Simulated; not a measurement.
# C2H2BF (SMILES C#CBF): CCSDTQ/STO-6G (sfX2C, 1 point charge)

Aim: the vertical singlet–triplet gap of C2H2BF at CCSDTQ/STO-6G (sfX2C, 1 point charge), from 2 runs. 

The calculation is run with an electronic-structure code.

## (1) The system as given

C2H2BF: 6 atoms, total charge 0, spin state singlet. As SMILES, `C#CBF`. Geometry: relaxed at PBE0-D4/def2-TZVP.

Bond lengths: C1–C2 1.206 Å, C2–B3 1.520 Å, B3–F4 1.320 Å, C1–H5 1.066 Å, B3–H6 1.195 Å. Angles: C1–C2–B3 177.2°, C2–B3–F4 119.6°, C2–C1–H5 179.5°, C2–B3–H6 122.2°, F4–B3–H6 118.2°.

## (2) A single-point energy at CCSDTQ/STO-6G (sfX2C, 1 point charge)

File run.yaml:

```yaml
crystal:
  periodic: [false, false, false]
  atoms:
    - {symbol: C, position_ang: [-0.021100, 0.988400, -1.258500]}
    - {symbol: C, position_ang: [0.000900, 0.222400, -0.327200]}
    - {symbol: B, position_ang: [0.026000, -0.684600, 0.891800]}
    - {symbol: F, position_ang: [0.064900, -1.994400, 0.729000]}
    - {symbol: H, position_ang: [-0.040400, 1.658500, -2.087600]}
    - {symbol: H, position_ang: [0.011700, -0.254300, 2.006400]}
basis:
  gaussian:
    orbitals: STO-6G.json
    point_charges: [{charge: 2, position_ang: [1.7778, -3.6202, -0.7497]}]
total_charge: 0
hamiltonian: {pseudopotentials: {relativity: scalar}}
correlation: {method: ccsdtq}
scf: {omitted_lower_state_checks: [increment, stability]}
output: {orbitals: {seedname: orbitals}}
```

The basis set STO-6G is read from a file made from the Basis Set Exchange's data (not shown).

Started as:

```sh
$ dft run run.yaml --threads 1 --pin off --max-ram 2610MiB --events-out events.jsonl --progress --plain --runs-dir runs
```

Standard output, shortened:

```text
Warning: RAYON_NUM_THREADS=1 ignored (pool sized by the plan → 1); use --threads N
Functional definition: HF
  name "HF"
[...]
393 factors; integrals over basis functions are off by at most 4.2e-8 eV
[...]
mean field -5453.05308658 eV, -200.3960047199 hartree, gradient 1.5e-6 eV, S^2 0.000000; 1 other end points of the search recorded, 0 dependent functions left out; unrestricted orbitals would lower it
4 core orbitals not correlated: weight in the atoms' cores, before any rotation towards them, 1.000 or more for the frozen orbitals, at most 0.000 for the correlated occupied ones
reference -5453.05308658 eV, -200.3960047199 hartree; 10, 10 occupied and 8, 8 virtual orbitals, 393 factors
second order -5.40388662 eV of doubles, -0.00000000 eV of singles
cycle   1  -5.63540588 eV  change   -2.3e-1 eV  update   9.2e-2
[...]
cycle  19  -6.29119663 eV  change   -2.2e-7 eV  update   1.8e-6
Total energy: -5459.34428322 eV, -200.6272019317 hartree
Relativity: scalar
Checks for a lower state left out: stability, increment
```

It took 30 s on 1 thread of Arm Neoverse V1, shared host; peak memory 0.25 GiB.

## (3) The triplet, same level

Changes to run.yaml since step 2:

```diff
@@ -14,2 +14,3 @@
 total_charge: 0
+magnetization: {spin_polarized: true, initial_magnetization: 2}
 hamiltonian: {pseudopotentials: {relativity: scalar}}
```

The basis set STO-6G is read from a file made from the Basis Set Exchange's data (not shown).

Started as:

```sh
$ dft run run.yaml --threads 1 --pin off --max-ram 2610MiB --events-out events.jsonl --progress --plain --runs-dir runs
```

Standard output, shortened:

```text
Warning: RAYON_NUM_THREADS=1 ignored (pool sized by the plan → 1); use --threads N
Functional definition: HF
  name "HF"
[...]
393 factors; integrals over basis functions are off by at most 4.2e-8 eV
[...]
mean field -5448.63783200 eV, -200.2337471067 hartree, gradient 1.8e-6 eV, S^2 2.040631; 7 other end points of the search recorded, 0 dependent functions left out
determinant -5448.63783200 eV, -200.2337471067 hartree, with singles and doubles -5453.47474775 eV, -200.4115004819 hartree
determinant -5448.31464017 eV, -200.2218700258 hartree, with singles and doubles -5452.97471021 eV, -200.3931244413 hartree
determinant -5447.56409917 eV, -200.1942881529 hartree, with singles and doubles -5452.16485195 eV, -200.3633626991 hartree
determinant -5446.19605340 eV, -200.1440133981 hartree, with singles and doubles -5450.29532097 eV, -200.2946587027 hartree
determinant -5448.63783200 eV, -200.2337471067 hartree, with singles and doubles -5453.53855379 eV, -200.4138453105 hartree
determinant -5448.31464017 eV, -200.2218700258 hartree, with singles and doubles -5452.99163412 eV, -200.3937463834 hartree
4 core orbitals not correlated: weight in the atoms' cores, before any rotation towards them, 1.000 or more for the frozen orbitals, at most 0.000 for the correlated occupied ones
reference -5448.63783200 eV, -200.2337471067 hartree; 11, 9 occupied and 7, 9 virtual orbitals, 393 factors
second order -3.59240205 eV of doubles, -0.00000000 eV of singles
cycle   1  -4.24313189 eV  change   -6.5e-1 eV  update   9.4e-2
[...]
cycle  68  -5.15477322 eV  change    4.1e-7 eV  update   1.1e-6
Total energy: -5453.79260522 eV, -200.4231815284 hartree
Relativity: scalar
Checks for a lower state left out: stability, increment
```

Run time: 11 min. Hardware: 1 thread of Arm Neoverse V1, shared host; peak memory 0.75 GiB.

## (4) Summary of results

At CCSDTQ/STO-6G (sfX2C, 1 point charge), 4 core orbitals frozen:

| quantity | value |
| --- | --- |
| singlet: total energy | -200.62720 Eh |
| singlet: HOMO–LUMO gap (Hartree–Fock orbitals) | 14.68 eV |
| singlet: correlation energy (4 core orbitals frozen) | -231.2 mEh |
| singlet: T1 diagnostic | 0.013 |
| triplet: total energy | -200.42318 Eh |
| triplet: correlation energy (4 core orbitals frozen) | -189.4 mEh |
| triplet: ⟨S²⟩ | 2.041 |
| triplet: T1 diagnostic | 0.031 |
| vertical energy of the triplet above the singlet | 5.552 eV |

What this shows: At this shape the triplet lies 5.55 eV (128 kcal/mol) above the singlet. The restricted solution (singlet) is unstable to spin breaking: an unrestricted one lies lower.
